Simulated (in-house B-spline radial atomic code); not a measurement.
# Mc⁴⁷⁺: ionisation energy by several methods


Program: in-house B-spline radial atomic code version 1. Level of theory: scalar-relativistic (X2C), several functionals, spin-polarised; spherical all-electron atom at the radial basis limit. These are calculated values, not measurements, unless marked.

## (1) The system

```
element       : moscovium (Z = 115)
charge        : +47
electrons     : 68
configuration : [Xe] 4f14
nucleus       : Fermi, rms radius 6.104 fm
```

The outer shells:

[Xe] 4f14
```
[Xe] core
4f [↑↓][↑↓][↑↓][↑↓][↑↓][↑↓][↑↓]
```

Where spins are not typed, each open shell is filled with up spins first.

The configuration is taken from the isoelectronic series, and need not be the lowest at this charge.

## (2) PW91, a GGA

Input settings:

```ini
Z = 115
electrons = 68.0
configuration = [Xe] 4f14
hamiltonian = x2c
method = pw91,pw91
spin_polarised = True
nucleus = fermi
rms_radius = 6.103572572549927
mass_number = 290
atomic_mass = 290.196235
speed_of_light = 137.035999084
```

Main fields of the result record, rounded:

```text
{
  "status": "converged",
  "scf [iteration, energy, orbital gradient]": [
    [1, -49053.6508557, 10.5],
    [2, -49321.9720232, 3.4],
    [3, -49357.7556005, 1.18],
    [4, -49361.8161578, 0.381],
    [5, -49362.207611, 0.14],
    [6, -49362.2762693, 0.00341],
    [7, -49362.276291, 2.58e-05],
    [8, -49362.276291, 1.43e-06],
    [9, -49362.276291, 7.15e-09]
  ],
  "energy [hartree]": {"total": -49362.276291, "kinetic": 73287.7940083, "nuclear": -134619.743105, "coulomb": 12657.3751521, "xc": -687.702346795},
  "orbitals [hartree, bohr; up spins, the down spins are equal]": [
    ["name", "occ", "eps", "<r>", "<r^2>", "<1/r>", "r_max"],
    ["1s up", 1.0, -7616.8668, 0.0082311, 0.00010466, 255.19, 0.0037208],
    ["2s up", 1.0, -1623.157, 0.037785, 0.0017726, 64.588, 0.032171],
    ["2p up", 3.0, -1234.8722, 0.038788, 0.0018755, 34.308, 0.029343],
    ["3s up", 1.0, -485.56957, 0.10139, 0.011959, 21.33, 0.094679],
    ["3p up", 3.0, -381.97195, 0.1108, 0.014397, 13.514, 0.10281],
    ["3d up", 5.0, -314.249, 0.10425, 0.012694, 11.488, 0.086204],
    ["4s up", 1.0, -184.61002, 0.2163, 0.053074, 8.7845, 0.20955],
    ["4p up", 3.0, -150.45958, 0.24174, 0.066554, 6.1762, 0.23391],
    ["4d up", 5.0, -124.89792, 0.25077, 0.072237, 5.3342, 0.23822],
    ["5s up", 1.0, -90.571022, 0.40574, 0.18407, 4.2214, 0.40531],
    ["5p up", 3.0, -77.577807, 0.45201, 0.22898, 3.2332, 0.45411],
    ["4f up", 7.0, -103.60838, 0.23516, 0.063249, 4.9423, 0.19843]
  ],
  "sum_r [bohr^k]": {"-1": 1289.035, "1": 13.44142, "2": 4.107592},
  "ionisation_energy [hartree]": 78.4819978
}
```

Wall time 0.39 s (1 thread, shared host).

The run also solves the next ion with the same method; the record keeps the difference, ionisation_energy.

## (3) RPBE, a GGA

Settings: those of step 2 with these lines changed.

```diff
@@ -4,3 +4,3 @@
 hamiltonian = x2c
-method = pw91,pw91
+method = rpbe,pbe
 spin_polarised = True
```

Main fields:

```text
{
  "status": "converged",
  "iterations": 9,
  "energy [hartree]": {"total": -49362.0117049, "kinetic": 73298.3976767, "nuclear": -134629.983467, "coulomb": 12657.0300324, "xc": -687.455947117},
  "orbitals [hartree, bohr; up spins, the down spins are equal]": [
    ["name", "occ", "eps", "<r>"],
    ["1s up", 1.0, -7616.6962, 0.0082303],
    ["2s up", 1.0, -1623.1741, 0.037782],
    ["2p up", 3.0, -1234.711, 0.038791],
    ["3s up", 1.0, -485.57533, 0.10139],
    ["3p up", 3.0, -381.92599, 0.1108],
    ["3d up", 5.0, -314.21257, 0.10425],
    ["4s up", 1.0, -184.61482, 0.2163],
    ["4p up", 3.0, -150.45204, 0.24174],
    ["4d up", 5.0, -124.88981, 0.25077],
    ["5s up", 1.0, -90.554953, 0.40572],
    ["5p up", 3.0, -77.557512, 0.45197],
    ["4f up", 7.0, -103.59828, 0.23517]
  ],
  "sum_r [bohr^k]": {"-1": 1289.183, "1": 13.44138, "2": 4.107349},
  "ionisation_energy [hartree]": 78.4564352
}
```

It took 0.29 s on 1 thread, shared host.

## (4) PBEsol, a GGA

Settings: those of step 3 with these lines changed.

```diff
@@ -4,3 +4,3 @@
 hamiltonian = x2c
-method = rpbe,pbe
+method = pbesol
 spin_polarised = True
```

Main fields:

```text
{
  "status": "converged",
  "iterations": 9,
  "energy [hartree]": {"total": -49345.6917248, "kinetic": 73237.7628432, "nuclear": -134568.282688, "coulomb": 12655.767934, "xc": -670.939813799},
  "orbitals [hartree, bohr; up spins, the down spins are equal]": [
    ["name", "occ", "eps", "<r>"],
    ["1s up", 1.0, -7613.1479, 0.0082353],
    ["2s up", 1.0, -1622.3867, 0.0378],
    ["2p up", 3.0, -1234.6157, 0.038795],
    ["3s up", 1.0, -485.35441, 0.10143],
    ["3p up", 3.0, -381.89065, 0.11082],
    ["3d up", 5.0, -314.20745, 0.10426],
    ["4s up", 1.0, -184.52947, 0.21635],
    ["4p up", 3.0, -150.41552, 0.24179],
    ["4d up", 5.0, -124.87252, 0.25081],
    ["5s up", 1.0, -90.553979, 0.40578],
    ["5p up", 3.0, -77.566819, 0.45193],
    ["4f up", 7.0, -103.5943, 0.23518]
  ],
  "sum_r [bohr^k]": {"-1": 1288.451, "1": 13.44237, "2": 4.107818},
  "ionisation_energy [hartree]": 78.4699366
}
```

It took 0.28 s on 1 thread, shared host.

## (5) The ladder

| method | rung | total energy (hartree) | ΔSCF (eV) | −ε highest (eV) |
| --- | --- | --- | --- | --- |
| PW91 | GGA | -49362.2763 | 2135.60 | 2111.00 (5p up) |
| RPBE | GGA | -49362.0117 | 2134.91 | 2110.45 (5p up) |
| PBEsol | GGA | -49345.6917 | 2135.28 | 2110.70 (5p up) |

For the ionisation energy the methods span 0.70 eV, from RPBE (2134.91 eV) to PW91 (2135.60 eV), which is 0.033 % of the mean. No tabulated value is at hand. Relativistic terms that a run leaves out are large in so heavy an atom.

Members of this set that are not shown: 4 used exact exchange with fractional occupations of an open shell, which is unsound here.


| method | CPU time |
| --- | --- |
| PBEsol | 0.28 s |
| RPBE | 0.29 s |
| PW91 | 0.39 s |
